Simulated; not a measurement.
# Y3Al3Ga2Pd (element-swapped structure): how the settings move a single-point run, part 2 of 2

Aim: see which settings change the result for Y3Al3Ga2Pd (element-swapped structure), by how much, and at what cost.

Reference level DFT r2SCAN, plane waves, PAW, scalar-relativistic, no spin polarisation. Earlier steps stand in the parts before.

## 4. Changed: dispersion d4

The input, input.yaml:

```yaml
crystal:
  lattice:
    - [6.955413, 0.0, 0.0]
    - [0.0, 6.955413, 0.0]
    - [0.0, 0.0, 4.160875]
  atoms:
    - { symbol: Al, position: [0.2268, 0.0, 0.5] }
    - { symbol: Al, position: [0.7732, 0.7732, 0.5] }
    - { symbol: Al, position: [0.0, 0.2268, 0.5] }
    - { symbol: "Y", position: [0.5963, 0.0, 0.0] }
    - { symbol: "Y", position: [0.4037, 0.4037, 0.0] }
    - { symbol: "Y", position: [0.0, 0.5963, 0.0] }
    - { symbol: Ga, position: [0.33333, 0.66667, 0.5] }
    - { symbol: Ga, position: [0.66667, 0.33333, 0.5] }
    - { symbol: Pd, position: [0.0, 0.0, 0.0] }
  symmetry: { tolerance: 0.0003 }
kpoints:
  mp_grid: { grid: [3, 3, 4], shift: [0, 0, 0] }
magnetization:
  spin_polarized: false
scf:
  occupations: { method: fermi_dirac, width: 0.0188 }
hamiltonian:
  pseudopotentials: { kind: paw }
  xc: r2scan
  dispersion: d4
basis:
  ecutwfc: 500
output:
  forces: true
  stress: true
  eigenvalues: true
```

Command:

```console
$ dft run input.yaml --threads 1 --pin off --max-ram 2560MiB --backend cpu --events-out ev --progress --plain --runs-dir out
```

Standard output (excerpt; [...] marks lines left out):

```text
Warning: RAYON_NUM_THREADS=1 ignored (pool sized by the plan → 1); use --threads N
[...]
Pseudopotentials: kind: paw
Pseudopotential: Al, paw, valence charge 3, recommended cutoff 500 eV (meta_gga), Al.paw
Pseudopotential: Y, paw, valence charge 11, recommended cutoff 500 eV (meta_gga), Y.paw
Pseudopotential: Ga, paw, valence charge 13, recommended cutoff 500 eV (meta_gga), Ga.paw
Pseudopotential: Pd, paw, valence charge 18, recommended cutoff 500 eV (meta_gga), Pd.paw
Functional definition: r2SCAN
[...]
Crystal: 9 atoms, lattice volume = 201.294 Å³
Basis set: ecut = 500 eV, 5127 PW (Γ), exchange–correlation on 216×216×128 points (64 copies of the dense FFT grid, shifted against one another)
Bands: 52, of which v1, the nominal top of the filled ones, is band 43 counted from 1 (42 counted from 0)
Symmetry: 4 space group operations
[...]
SCF converged after 10 iterations
Free energy (F): -27768.262922 eV
[...]
E sigma→0 (E₀):  -27768.256168 eV
Entropy (-TS):   -0.013508 eV (-1.501 meV/atom)
Fermi energy:    9.573015 eV
[...]
--- Forces (eV/Å), atoms counted from 1 ---
  atom   1  Al     1.76827114    -1.71235476     0.00000000
  atom   2  Al     0.08295962     0.08295962     0.00000000
  atom   3  Al    -1.71235476     1.76827114     0.00000000
  atom   4  Y     -0.87534975     0.11743623     0.00000000
  atom   5  Y     -0.91799887    -0.91799887     0.00000000
  atom   6  Y      0.11743623    -0.87534975     0.00000000
  atom   7  Ga     0.57268666     0.26776727     0.00000000
  atom   8  Ga     0.26776727     0.57268666     0.00000000
[...]
--- Stress (GPa, compression-positive) ---
        2.653732     -14.139880       0.000000
      -14.139880       2.653732       0.000000
        0.000000       0.000000       1.730583
  P = ⅓ Tr σ = 2.3460 GPa (23.460 kbar)
--- Band table (eV; the first three rows and the last of 12) ---
[...]
```

Wall time 14 s (1 thread of Intel Xeon 6975P-C (Granite Rapids), shared host); peak memory 0.9 GiB.

The energy moves by -107.7 meV/atom, nearly all of it the dispersion term itself (-107.7 meV/atom); that offset belongs to the model and is no gain or loss of stability; the pressure goes from 3.1 to 2.3 GPa.

## 5. Changed: mp_grid.grid [4, 4, 5], ecutwfc 800 eV

The input, input.yaml:

```yaml
crystal:
  lattice:
    - [6.955413, 0.0, 0.0]
    - [0.0, 6.955413, 0.0]
    - [0.0, 0.0, 4.160875]
  atoms:
    - { symbol: Al, position: [0.2268, 0.0, 0.5] }
    - { symbol: Al, position: [0.7732, 0.7732, 0.5] }
    - { symbol: Al, position: [0.0, 0.2268, 0.5] }
    - { symbol: "Y", position: [0.5963, 0.0, 0.0] }
    - { symbol: "Y", position: [0.4037, 0.4037, 0.0] }
    - { symbol: "Y", position: [0.0, 0.5963, 0.0] }
    - { symbol: Ga, position: [0.33333, 0.66667, 0.5] }
    - { symbol: Ga, position: [0.66667, 0.33333, 0.5] }
    - { symbol: Pd, position: [0.0, 0.0, 0.0] }
  symmetry: { tolerance: 0.0003 }
kpoints:
  mp_grid: { grid: [4, 4, 5], shift: [0, 0, 0] }
magnetization:
  spin_polarized: false
scf:
  occupations: { method: fermi_dirac, width: 0.0188 }
hamiltonian:
  pseudopotentials: { kind: paw }
  xc: r2scan
basis:
  ecutwfc: "800 eV"
output:
  forces: true
  stress: true
  eigenvalues: true
  write_density: true
  write_potential: true
  elf: true
  volumetric_format: npy
```

Command:

```console
$ dft run input.yaml --threads 1 --pin off --max-ram 2560MiB --backend cpu --events-out ev --progress --plain --runs-dir out
```

Standard output (excerpt; [...] marks lines left out):

```text
Warning: RAYON_NUM_THREADS=1 ignored (pool sized by the plan → 1); use --threads N
[...]
Pseudopotentials: kind: paw
Pseudopotential: Al, paw, valence charge 3, recommended cutoff 500 eV (meta_gga), Al.paw
Pseudopotential: Y, paw, valence charge 11, recommended cutoff 500 eV (meta_gga), Y.paw
Pseudopotential: Ga, paw, valence charge 13, recommended cutoff 500 eV (meta_gga), Ga.paw
Pseudopotential: Pd, paw, valence charge 18, recommended cutoff 500 eV (meta_gga), Pd.paw
Functional definition: r2SCAN
[...]
Crystal: 9 atoms, lattice volume = 201.294 Å³
Basis set: ecut = 800 eV, 10343 PW (Γ), exchange–correlation on 288×288×160 points (64 copies of the dense FFT grid, shifted against one another)
Bands: 52, of which v1, the nominal top of the filled ones, is band 43 counted from 1 (42 counted from 0)
Symmetry: 4 space group operations
[...]
SCF converged after 10 iterations
Free energy (F): -27767.425611 eV
[...]
E sigma→0 (E₀):  -27767.422333 eV
Entropy (-TS):   -0.006556 eV (-0.728 meV/atom)
Fermi energy:    9.593395 eV
[...]
--- Forces (eV/Å), atoms counted from 1 ---
  atom   1  Al     1.75184208    -1.79762834     0.00000000
  atom   2  Al     0.10603532     0.10603532     0.00000000
  atom   3  Al    -1.79762834     1.75184208     0.00000000
  atom   4  Y     -0.95859445     0.14447094     0.00000000
  atom   5  Y     -0.82517522    -0.82517522     0.00000000
  atom   6  Y      0.14447094    -0.95859445     0.00000000
  atom   7  Ga     0.58337221     0.30191019     0.00000000
  atom   8  Ga     0.30191019     0.58337221     0.00000000
[...]
--- Stress (GPa, compression-positive) ---
        3.259784     -14.400206       0.000000
      -14.400206       3.259784       0.000000
        0.000000       0.000000       2.469532
  P = ⅓ Tr σ = 2.9964 GPa (29.964 kbar)
--- Band table (eV; the first three rows and the last of 21) ---
[...]
```

Wall time 59 s (1 thread of Intel Xeon 6975P-C (Granite Rapids), shared host); peak memory 1.6 GiB.

Changing the k-point mesh and cutoff moves the energy by -14.7 meV/atom, and the largest force goes from 2.46 to 2.51 eV/Å. More than one kind of setting changed, and this run alone doesn't tell their shares apart. Cost: 59 s against 17 s.

## 6. Side by side

What follows sums up all 2 parts.

```tsv
run	ending	energy change	pressure (GPa)	gap (eV)	force (eV/Å)	cycles	time
reference	converged	0	3.1	0.00	2.46	10	17 s
1: mp_grid.grid [2, 2, 2], hubbard.sites [{species: Y, l: d, u_eff: 6.0}], hubbard.double_counting fll	converged	+1.46 eV/atom (U changed: no physical gain or loss)	10.5	0.00	2.30	14	12 s
2: dispersion d4	converged	-107.7 meV/atom (offset of the dispersion model)	2.3	0.00	2.46	10	14 s
3: mp_grid.grid [4, 4, 5], ecutwfc 800 eV	converged	-14.7 meV/atom	3.0	0.00	2.51	10	59 s
```

Times don't compare one to one where runs were asked for different outputs or read a saved state (see the inputs); cycles may leave out searches for a lower state.

Residual by cycle in the longest SCF loop of each run; runs are numbered as in the table. The quantity is the density residual dr2, in eV.

```tsv
cycle	reference	run 1	run 2	run 3
1	0.329	448	0.329	0.364
2	0.0764	182	0.0764	0.0922
3	0.0323	41.8	0.0323	0.0334
5	8.2e-4	1.3	8.2e-4	5.8e-4
6	1.5e-4	0.0497	1.5e-4	1.0e-4
7	3.1e-5	0.0303	3.1e-5	2.1e-5
8	5.0e-6	0.0176	5.0e-6	4.2e-6
9	3.9e-7	0.00472	3.9e-7	8.4e-7
10	3.8e-8	1.9e-4	3.8e-8	6.4e-8
12	-	8.9e-7	-	-
13	-	1.5e-7	-	-
14	-	2.5e-8	-	-
```

What this shows: «mp_grid.grid [4, 4, 5], ecutwfc 800 eV» moves the energy by -14.7 meV/atom. A changed U is a change of model: its shifts are not errors of convergence.

Caveats on the reference run: its mesh is coarse for a cell with so small a gap or none; the cell is far from equilibrium (3 GPa, forces up to 2.5 eV/Å), so its values aren't those of the relaxed material; the structure is made up and not relaxed.
